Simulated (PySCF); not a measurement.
# AuBr4−: ligand-field states

Wanted: ligand-field states for AuBr4−.

Programs: PySCF 2.14.0, with routines of our own; each step states its level. All values are computed. Atoms count from 0.

## Step 1: The system as given

5 atoms, charge -1, states of the metal's open shell are computed; geometry from: model start, shaken.

## Step 2: Geometry optimisation at PBE0-D3(BJ)/def2-SVP

What the job is given:

```
{"job": {"xc": "PBE0", "basis": "def2-SVP", "d3": "d3bj", "grid": 1, "maxiter": 45, "kind": "geom"}, "charge": -1, "metal": "Au", "open_shell": "d8"}
Au     0.000020     0.004480    -0.004110
Br     2.576640    -0.006820    -0.014870
Br    -2.589100     0.020100    -0.007380
Br    -0.009310     2.597350     0.005350
Br     0.001580    -2.603960    -0.000440
```

Command:

```
> OMP_NUM_THREADS=1 python lf_run.py task.json out
```

The driver reads the jobs from task.json and runs them one after another.

Output:

```text
step   0  E = -10430.13201717  max force = 0.023616
step   1  E = -10430.14377647  max force = 0.004636
step   2  E = -10430.14385983  max force = 0.002457
step   3  E = -10430.14402895  max force = 0.002089
step   4  E = -10430.14402923  max force = 0.001459
step   5  E = -10430.14405923  max force = 0.000041
step   6  E = -10430.14405959  max force = 0.000036
optimisation converged
```

It took 1.9 min on 1 thread of Intel Xeon 6975P-C, shared host; peak memory 0.94 GiB.

Step by step:

| step | energy from step 0 (eV) | largest force component (eV/Å) |
| --- | --- | --- |
| 0 | 0.0000 | 1.2144 |
| 1 | -0.3200 | 0.2384 |
| 2 | -0.3223 | 0.1263 |
| 3 | -0.3269 | 0.1074 |
| 4 | -0.3269 | 0.0750 |
| 5 | -0.3277 | 0.0021 |
| 6 | -0.3277 | 0.0019 |

Distances of close pairs at the start and the end, largest changes first:

| bond | before (Å) | after (Å) | change (Å) |
| --- | --- | --- | --- |
| Au0–Br4 | 2.608 | 2.465 | -0.143 |
| Au0–Br3 | 2.593 | 2.465 | -0.128 |
| Au0–Br2 | 2.589 | 2.465 | -0.124 |
| Au0–Br1 | 2.577 | 2.465 | -0.111 |

The end geometry stands in the next job.

| at the end point | value |
| --- | --- |
| point group (found at 0.08 Å tolerance) | D4h |
| rotational constants (GHz, main isotopes) | 0.527, 0.527, 0.263 |

## Step 3: Ligand-field states: state-averaged CASSCF in dichloromethane

What the job is given:

```
{"job": {"kind": "lf", "basis": {"metal": "x2c-TZVPall", "ligand": "x2c-SVPall"}, "nevpt": true, "solvent": "dichloromethane"}, "charge": -1, "metal": "Au", "open_shell": "d8"}
Au     0.000000     0.000000     0.000000
Br     2.465386     0.000000    -0.000000
Br    -2.465386    -0.000000     0.000000
Br    -0.000000     2.465386    -0.000000
Br     0.000000    -2.465386     0.000000
```

Level: state-averaged CASSCF of the metal d shell, SC-NEVPT2 on the averaged canonical orbitals, state-interaction spin-orbit coupling.

Output:

```text
basis functions 209, electrons 220, active (8e, 5o)
stage 1: DIIS on the effective Fock matrix, level shift 0.30
cycle   1  E = -29426.9714672792  dE = -2.943e+04  max|g| = 1.089e+00
cycle   2  E = -29427.5903370474  dE = -6.189e-01  max|g| = 5.403e-01
cycle   3  E = -29427.9293093644  dE = -3.390e-01  max|g| = 2.528e-01
cycle   4  E = -29427.7495624034  dE =  1.797e-01  max|g| = 1.253e-01
cycle   5  E = -29427.7490691288  dE =  4.933e-04  max|g| = 2.346e-01
cycle   6  E = -29427.7796051809  dE = -3.054e-02  max|g| = 2.899e-01
cycle   7  E = -29427.7929024145  dE = -1.330e-02  max|g| = 3.013e-01
cycle   8  E = -29427.8134208687  dE = -2.052e-02  max|g| = 2.776e-01
cycle   9  E = -29427.8875482077  dE = -7.413e-02  max|g| = 1.864e-01
cycle  10  E = -29427.9379508155  dE = -5.040e-02  max|g| = 1.123e-01
cycle  11  E = -29427.9589233369  dE = -2.097e-02  max|g| = 6.968e-02
cycle  12  E = -29427.9707186048  dE = -1.180e-02  max|g| = 3.607e-02
cycle  13  E = -29427.9760160245  dE = -5.297e-03  max|g| = 2.295e-02
cycle  14  E = -29427.9783385544  dE = -2.323e-03  max|g| = 1.384e-02
cycle  15  E = -29427.9789752783  dE = -6.367e-04  max|g| = 1.175e-02
stage 2: quasi-Newton rotations from the point of smallest gradient
cycle  17  E = -29427.9793042179  dE = -3.289e-04  max|g| = 1.984e-02
cycle  18  E = -29427.9798420112  dE = -5.378e-04  max|g| = 4.952e-03
cycle  19  E = -29427.9800245638  dE = -1.826e-04  max|g| = 1.505e-03
cycle  20  E = -29427.9800510839  dE = -2.652e-05  max|g| = 1.074e-03
cycle  21  E = -29427.9800618701  dE = -1.079e-05  max|g| = 6.219e-04
cycle  22  E = -29427.9800652600  dE = -3.390e-06  max|g| = 3.333e-04
cycle  23  E = -29427.9800658802  dE = -6.202e-07  max|g| = 1.264e-04
cycle  24  E = -29427.9800659205  dE = -4.029e-08  max|g| = 2.917e-05
cycle  25  E = -29427.9800659240  dE = -3.485e-09  max|g| = 1.129e-05
cycle  26  E = -29427.9800659247  dE = -7.349e-10  max|g| = 5.143e-06
converged average energy = -29427.9800659247

 mult deg   label        CASSCF/cm-1   NEVPT2/cm-1
   1   1   1A1g                0.0           0.0
   3   2   3Eg             23223.9       18634.0
   1   2   1Eg             27073.3       21494.5
   3   1   3A2g            24481.5       24180.6
   1   1   1A2g            27271.7       26412.9
   3   1   3B1g            25462.9       34288.4
   1   1   1B1g            31358.8       37613.4
   3   1   3A2g            48860.6       40247.0
   1   1   1B2g            50798.6       41868.0
   1   1   1B1g            63203.7       43167.4
   3   2   3Eg             50529.5       45472.7
   1   1   1A1g            65941.3       47421.4
   1   2   1Eg             54779.0       47649.4
   1   1   1A1g            57694.4       52269.0
   3   2   3Eg             57037.2       59624.8
   1   2   1Eg             60620.0       61550.6
   3   1   3B2g            57338.4       61594.2
   1   1   1B2g            62697.8       64027.7
   1   1   1A1g            89990.8       88715.2

spin-orbit levels / cm-1
      0.00  x1  1A1g 0.98
  16944.09  x1  3Eg 0.89 3A2g 0.10
  17112.60  x1  3Eg 0.93 1A2g 0.06
  17705.03  x2  3Eg 0.78 1Eg 0.10 3A2g 0.10
  19304.47  x1  3Eg 0.94 3B1g 0.05
  19540.47  x1  3Eg 0.96 1B1g 0.03
  21113.43  x2  1Eg 0.74 3Eg 0.14 3A2g 0.06
  25539.70  x1  3A2g 0.87 3Eg 0.09
  25719.67  x2  3A2g 0.84 1Eg 0.11 3Eg 0.04
  27568.79  x1  1A2g 0.94 3Eg 0.06
  35361.88  x1  3B1g 0.94 3Eg 0.05
  35435.42  x2  3B1g 0.93 1Eg 0.03
  38013.36  x1  3A2g 0.66 3Eg 0.25 1A1g 0.09
  38412.89  x1  1B1g 0.95
  39315.24  x2  3A2g 0.85 3Eg 0.10
  40859.48  x1  1B2g 0.84 3Eg 0.10 3Eg 0.04
  41268.87  x1  1B1g 0.70 3Eg 0.26
  45015.08  x1  3Eg 0.42 3A2g 0.31 1A1g 0.17
  45242.35  x1  3Eg 0.99
  46021.74  x2  3Eg 0.73 1Eg 0.21 3A2g 0.04
  47555.37  x1  3Eg 0.87 1B2g 0.09
  48274.74  x1  3Eg 0.67 1B1g 0.27 3B2g 0.04
  48629.67  x1  1A1g 0.64 3Eg 0.19 1A1g 0.11
  48809.06  x2  1Eg 0.73 3Eg 0.13 3A2g 0.08
  54335.16  x1  1A1g 0.80 3Eg 0.13 1A1g 0.04
  58866.26  x1  3Eg 0.79 1B2g 0.16 1B2g 0.05
  58918.80  x1  3Eg 0.83 3B2g 0.14
  59273.39  x2  3Eg 0.60 1Eg 0.20 3B2g 0.17
  61252.89  x1  3Eg 1.00
  61599.81  x1  3Eg 0.88 1A1g 0.06 1A1g 0.03
```

It took 48 s on 1 thread of Intel Xeon 6975P-C, shared host; peak memory 0.86 GiB.

Warnings kept with the result: an active orbital is not mainly the metal shell.

An active orbital is only 43 % metal, under the run's own bar for a metal shell, so levels, ζ, ground spin and magnetism of this run may not be those of the metal's shell and are not read here.

## Step 4: Ligand-field states: state-averaged CASSCF (basis x2c-TZVPall) in dichloromethane

What the job is given:

```
{"job": {"kind": "lf", "basis": "x2c-TZVPall", "nevpt": true, "solvent": "dichloromethane"}, "charge": -1, "metal": "Au", "open_shell": "d8"}
Au     0.000000     0.000000     0.000000
Br     2.465386     0.000000    -0.000000
Br    -2.465386    -0.000000     0.000000
Br    -0.000000     2.465386    -0.000000
Br     0.000000    -2.465386     0.000000
```

Level: state-averaged CASSCF of the metal d shell, SC-NEVPT2 on the averaged canonical orbitals, state-interaction spin-orbit coupling.

Output:

```text
basis functions 273, electrons 220, active (8e, 5o)
stage 1: DIIS on the effective Fock matrix, level shift 0.30
cycle   1  E = -29428.7843289254  dE = -2.943e+04  max|g| = 9.709e-01
cycle   2  E = -29429.4169470599  dE = -6.326e-01  max|g| = 5.334e-01
cycle   3  E = -29429.7584302364  dE = -3.415e-01  max|g| = 2.551e-01
cycle   4  E = -29429.5814684391  dE =  1.770e-01  max|g| = 1.370e-01
cycle   5  E = -29429.5787913668  dE =  2.677e-03  max|g| = 2.277e-01
cycle   6  E = -29429.6065110097  dE = -2.772e-02  max|g| = 3.322e-01
cycle   7  E = -29429.6202419129  dE = -1.373e-02  max|g| = 3.428e-01
cycle   8  E = -29429.6486250586  dE = -2.838e-02  max|g| = 3.082e-01
cycle   9  E = -29429.7237194806  dE = -7.509e-02  max|g| = 1.791e-01
cycle  10  E = -29429.7746524537  dE = -5.093e-02  max|g| = 1.106e-01
cycle  11  E = -29429.7944910807  dE = -1.984e-02  max|g| = 5.899e-02
cycle  12  E = -29429.8045666937  dE = -1.008e-02  max|g| = 2.905e-02
cycle  13  E = -29429.8086282430  dE = -4.062e-03  max|g| = 1.897e-02
cycle  14  E = -29429.8104870854  dE = -1.859e-03  max|g| = 1.241e-02
cycle  15  E = -29429.8112607107  dE = -7.736e-04  max|g| = 9.983e-03
cycle  16  E = -29429.8117489883  dE = -4.883e-04  max|g| = 7.178e-03
cycle  17  E = -29429.8119561270  dE = -2.071e-04  max|g| = 8.201e-03
cycle  18  E = -29429.8121062755  dE = -1.501e-04  max|g| = 8.068e-03
cycle  19  E = -29429.8122212619  dE = -1.150e-04  max|g| = 6.701e-03
cycle  20  E = -29429.8122696730  dE = -4.841e-05  max|g| = 5.900e-03
cycle  21  E = -29429.8123085934  dE = -3.892e-05  max|g| = 4.478e-03
cycle  22  E = -29429.8123361712  dE = -2.758e-05  max|g| = 3.072e-03
cycle  23  E = -29429.8123479705  dE = -1.180e-05  max|g| = 2.370e-03
cycle  24  E = -29429.8123555738  dE = -7.603e-06  max|g| = 1.849e-03
cycle  25  E = -29429.8123598814  dE = -4.308e-06  max|g| = 1.555e-03
cycle  26  E = -29429.8123623795  dE = -2.498e-06  max|g| = 1.199e-03
stage 2: quasi-Newton rotations from the point of smallest gradient
cycle  28  E = -29429.8123632019  dE = -8.223e-07  max|g| = 2.181e-03
cycle  29  E = -29429.8123678643  dE = -4.662e-06  max|g| = 2.938e-04
cycle  30  E = -29429.8123683979  dE = -5.336e-07  max|g| = 1.570e-04
cycle  31  E = -29429.8123685554  dE = -1.575e-07  max|g| = 6.003e-05
cycle  32  E = -29429.8123685613  dE = -5.908e-09  max|g| = 1.682e-05
cycle  33  E = -29429.8123685634  dE = -2.081e-09  max|g| = 1.383e-05
cycle  34  E = -29429.8123685644  dE = -1.062e-09  max|g| = 1.061e-05
cycle  35  E = -29429.8123685648  dE = -3.311e-10  max|g| = 4.673e-06
converged average energy = -29429.8123685648

 mult deg   label        CASSCF/cm-1   NEVPT2/cm-1
   1   1   1A1g                0.0           0.0
   3   2   3Eg             23309.9       18457.7
   1   2   1Eg             27198.5       21228.1
   3   1   3A2g            24512.8       24102.3
   1   1   1A2g            27306.5       26258.9
   3   1   3B1g            25133.7       33753.6
   1   1   1B1g            30995.6       36957.7
   3   1   3A2g            49008.7       39857.0
   1   1   1B2g            51035.2       41557.9
   1   1   1B1g            63004.8       42482.4
   3   2   3Eg             50543.2       45139.0
   1   1   1A1g            65894.9       47068.6
   1   2   1Eg             54911.2       47333.9
   1   1   1A1g            57938.9       51729.0
   3   2   3Eg             57054.1       58675.3
   3   1   3B2g            57234.8       60679.1
   1   2   1Eg             60719.0       60699.1
   1   1   1B2g            62693.4       63183.4
   1   1   1A1g            89208.1       87037.6

spin-orbit levels / cm-1
      0.00  x1  1A1g 0.98
  16750.48  x1  3Eg 0.89 3A2g 0.10
  16911.39  x1  3Eg 0.93 1A2g 0.06
  17509.67  x2  3Eg 0.78 1Eg 0.11 3A2g 0.10
  19131.89  x1  3Eg 0.94 3B1g 0.05
  19379.33  x1  3Eg 0.96 1B1g 0.03
  20864.77  x2  1Eg 0.74 3Eg 0.15 3B1g 0.05
  25484.31  x1  3A2g 0.87 3Eg 0.09
  25654.11  x2  3A2g 0.85 1Eg 0.10 3Eg 0.04
  27448.66  x1  1A2g 0.93 3Eg 0.06
  34880.15  x1  3B1g 0.94 3Eg 0.05
  34955.87  x2  3B1g 0.93 1Eg 0.03
  37590.81  x1  3A2g 0.66 3Eg 0.25 1A1g 0.09
  37796.79  x1  1B1g 0.95 3Eg 0.03
  38912.68  x2  3A2g 0.85 3Eg 0.10
  40514.67  x1  1B2g 0.84 3Eg 0.10 3Eg 0.05
  40637.64  x1  1B1g 0.71 3Eg 0.25
  44669.81  x1  3Eg 0.42 3A2g 0.31 1A1g 0.18
  44929.13  x1  3Eg 0.99
  45712.73  x2  3Eg 0.73 1Eg 0.21 3A2g 0.04
  47255.45  x1  3Eg 0.87 1B2g 0.09
  47890.46  x1  3Eg 0.68 1B1g 0.26 3B2g 0.05
  48299.33  x1  1A1g 0.62 3Eg 0.19 1A1g 0.13
  48500.19  x2  1Eg 0.72 3Eg 0.13 3A2g 0.08
  53870.95  x1  1A1g 0.79 3Eg 0.14 1A1g 0.04
  57995.72  x1  3Eg 0.79 1B2g 0.16 1B2g 0.05
  58019.51  x1  3Eg 0.84 3B2g 0.13
  58394.31  x2  3Eg 0.61 1Eg 0.19 3B2g 0.16
  60353.69  x1  3Eg 1.00
  60715.85  x1  3Eg 0.87 1A1g 0.06 1A1g 0.03
```

Run time: 94 s. Hardware: 1 thread of Intel Xeon 6975P-C, shared host; peak memory 1.2 GiB.

Warnings kept with the result: an active orbital is not mainly the metal shell.

An active orbital is only 43 % metal, under the run's own bar for a metal shell, so levels, ζ, ground spin and magnetism of this run may not be those of the metal's shell and are not read here.

## Step 5: Ligand-field states: state-averaged CASSCF (avg hs) in dichloromethane

What the job is given:

```
{"job": {"kind": "lf", "basis": {"metal": "x2c-TZVPall", "ligand": "x2c-SVPall"}, "nevpt": true, "solvent": "dichloromethane", "avg": "hs"}, "charge": -1, "metal": "Au", "open_shell": "d8"}
Au     0.000000     0.000000     0.000000
Br     2.465386     0.000000    -0.000000
Br    -2.465386    -0.000000     0.000000
Br    -0.000000     2.465386    -0.000000
Br     0.000000    -2.465386     0.000000
```

Level: state-averaged CASSCF of the metal d shell, SC-NEVPT2 on the averaged canonical orbitals, state-interaction spin-orbit coupling.

Output:

```text
basis functions 209, electrons 220, active (8e, 5o)
stage 1: DIIS on the effective Fock matrix, level shift 0.30
cycle   1  E = -29426.9828430387  dE = -2.943e+04  max|g| = 1.089e+00
cycle   2  E = -29427.6077779694  dE = -6.249e-01  max|g| = 5.401e-01
cycle   3  E = -29427.9496415085  dE = -3.419e-01  max|g| = 2.500e-01
cycle   4  E = -29427.7612596030  dE =  1.884e-01  max|g| = 1.194e-01
cycle   5  E = -29427.7638877788  dE = -2.628e-03  max|g| = 2.240e-01
cycle   6  E = -29427.7977065231  dE = -3.382e-02  max|g| = 2.771e-01
cycle   7  E = -29427.8098734513  dE = -1.217e-02  max|g| = 2.858e-01
cycle   8  E = -29427.8312149380  dE = -2.134e-02  max|g| = 2.525e-01
cycle   9  E = -29427.8983058872  dE = -6.709e-02  max|g| = 1.773e-01
cycle  10  E = -29427.9476312335  dE = -4.933e-02  max|g| = 1.030e-01
cycle  11  E = -29427.9681664995  dE = -2.054e-02  max|g| = 6.385e-02
cycle  12  E = -29427.9809218959  dE = -1.276e-02  max|g| = 3.550e-02
cycle  13  E = -29427.9864122080  dE = -5.490e-03  max|g| = 2.320e-02
cycle  14  E = -29427.9888264903  dE = -2.414e-03  max|g| = 1.590e-02
cycle  15  E = -29427.9899130586  dE = -1.087e-03  max|g| = 1.181e-02
stage 2: quasi-Newton rotations from the point of smallest gradient
cycle  17  E = -29427.9903147418  dE = -4.017e-04  max|g| = 2.106e-02
cycle  18  E = -29427.9909186457  dE = -6.039e-04  max|g| = 5.690e-03
cycle  19  E = -29427.9911505167  dE = -2.319e-04  max|g| = 1.849e-03
cycle  20  E = -29427.9912058011  dE = -5.528e-05  max|g| = 1.695e-03
cycle  21  E = -29427.9912380452  dE = -3.224e-05  max|g| = 9.975e-04
cycle  22  E = -29427.9912460879  dE = -8.043e-06  max|g| = 3.663e-04
cycle  23  E = -29427.9912475209  dE = -1.433e-06  max|g| = 1.871e-04
cycle  24  E = -29427.9912477029  dE = -1.820e-07  max|g| = 8.934e-05
cycle  25  E = -29427.9912477563  dE = -5.335e-08  max|g| = 3.063e-05
cycle  26  E = -29427.9912477694  dE = -1.313e-08  max|g| = 2.185e-05
cycle  27  E = -29427.9912477709  dE = -1.506e-09  max|g| = 5.889e-06
converged average energy = -29427.9912477709

 mult deg   label        CASSCF/cm-1   NEVPT2/cm-1
   1   1   1A1g                0.0           0.0
   3   2   3Eg             23512.2       17808.3
   1   2   1Eg             27283.4       20651.7
   3   1   3A2g            24359.5       25049.1
   1   1   1A2g            27249.8       27308.0
   3   1   3B1g            25373.2       34360.4
   1   1   1B1g            31183.7       37736.1
   3   1   3A2g            49609.2       38244.4
   1   1   1B2g            51316.6       39764.6
   1   1   1B1g            64647.4       40519.3
   1   1   1A1g            67139.9       45126.8
   3   2   3Eg             49935.1       45976.6
   1   2   1Eg             54180.1       48058.1
   1   1   1A1g            58839.8       53443.3
   3   2   3Eg             55999.9       59367.8
   1   2   1Eg             59375.1       61248.4
   3   1   3B2g            58227.3       62071.2
   1   1   1B2g            64308.5       64678.3
   1   1   1A1g            92176.9       89402.5

spin-orbit levels / cm-1
      0.00  x1  1A1g 0.98
  16342.45  x1  3Eg 0.92 3A2g 0.07
  16463.16  x1  3Eg 0.94 1A2g 0.05
  17086.55  x2  3Eg 0.83 1Eg 0.09 3A2g 0.07
  18489.26  x1  3Eg 0.95 3B1g 0.04
  18704.96  x1  3Eg 0.96
  20375.15  x2  1Eg 0.80 3Eg 0.11 3B1g 0.04
  26289.93  x1  3A2g 0.89 3Eg 0.07
  26417.00  x2  3A2g 0.90 1Eg 0.07 3Eg 0.03
  28410.92  x1  1A2g 0.95 3Eg 0.05
  35399.34  x1  3B1g 0.94 3Eg 0.04
  35470.91  x2  3B1g 0.94
  36599.38  x1  3A2g 0.75 3Eg 0.16 1A1g 0.08
  37621.39  x2  3A2g 0.89 3Eg 0.06
  38514.29  x1  1B1g 0.93
  39129.06  x1  1B2g 0.89 3Eg 0.05 3Eg 0.04
  39357.76  x1  1B1g 0.80 3Eg 0.14 1B1g 0.03
  44068.87  x1  1A1g 0.48 3Eg 0.25 3A2g 0.21
  45873.06  x1  3Eg 0.99
  46538.12  x2  3Eg 0.79 1Eg 0.16
  47683.55  x1  3Eg 0.47 1A1g 0.37 1A1g 0.11
  47812.67  x1  3Eg 0.92 1B2g 0.05
  48142.07  x1  3Eg 0.79 1B1g 0.15 3B2g 0.05
  49077.09  x2  1Eg 0.78 3Eg 0.11 3A2g 0.05
  55426.10  x1  1A1g 0.84 3Eg 0.11
  58702.51  x1  3Eg 0.83 1B2g 0.13 1B2g 0.04
  58832.97  x1  3Eg 0.88 3B2g 0.10
  59241.68  x2  3Eg 0.66 1Eg 0.19 3B2g 0.12
  60975.80  x1  3Eg 1.00
  61264.15  x1  3Eg 0.89 1A1g 0.04
```

It took 47 s on 1 thread of Intel Xeon 6975P-C, shared host; peak memory 0.95 GiB.

Warnings kept with the result: an active orbital is not mainly the metal shell.

An active orbital is only 41 % metal, under the run's own bar for a metal shell, so levels, ζ, ground spin and magnetism of this run may not be those of the metal's shell and are not read here.

## Step 6: Summary of results

| quantity | value |
| --- | --- |
| point group | D4h |
| rotational constants (main isotopes) | 0.53, 0.53, 0.26 GHz |

**Reading.** The optimisation took 6 steps and gained 0.328 eV; among the close pairs (by a distance rule), Au0–Br4 changed most, from 2.608 to 2.465 Å. Steps 3, 4, 5 are set aside: its active space failed the test for the metal's shell.
